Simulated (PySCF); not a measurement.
# C4H4N2O: the cost of one run

Programs: PySCF 2.14.0, with density-fitted response routines of our own. Each step states its level of theory. These are calculated values for one molecule in the gas phase, unless marked as measured. Atoms count from 0, in the outputs and in this text.

## 1. The starting structure

11 atoms, charge 0, multiplicity 1; geometry from: GFN2-xTB, normal-mode sample at 300 K. It lies 0.43 eV above the xTB minimum.

Bonds of the start (Å): N0–C1 1.26, C1–C2 1.47, C2–C3 1.41, C3–C4 1.38, C4–O5 1.38, O5–N6 1.35, N6–C2 1.37, N0–H7 1.08, C1–H8 1.07, C3–H9 1.09, C4–H10 1.12.

## 2. Shielding tensors: PBE0/pcSseg-1

Job settings and geometry (Å):

```
{"job": {"kind": "nmr", "xc": "PBE0", "basis": "pcSseg-1"}, "charge": 0, "multiplicity": 1}
N     -2.511024    -0.019300     0.841175
C     -1.622543     0.367867     0.030846
C     -0.179205     0.105781     0.127574
C      0.796403     0.311352    -0.875936
C      1.949109    -0.300632    -0.440602
O      1.649469    -0.784328     0.813583
N      0.351814    -0.638054     1.142768
H     -2.100586    -0.713893     1.565261
H     -1.872910     0.945754    -0.833370
H      0.516412     0.867861    -1.769218
H      3.012143    -0.443648    -0.764534
```

With the program's defaults for keys left out, this is: GIAO PBE0/pcSseg-1 NMR shielding, non-relativistic, gas phase.

The run is started by

```console
$ OMP_NUM_THREADS=1 python probes_run.py task.json out
```

This one command runs all jobs of the session in turn.

**Question.** How long does this first job take on 1 thread of Arm Neoverse V1, shared host, and how much memory does it need?

About 12 s, with a peak of 0.65 GiB.
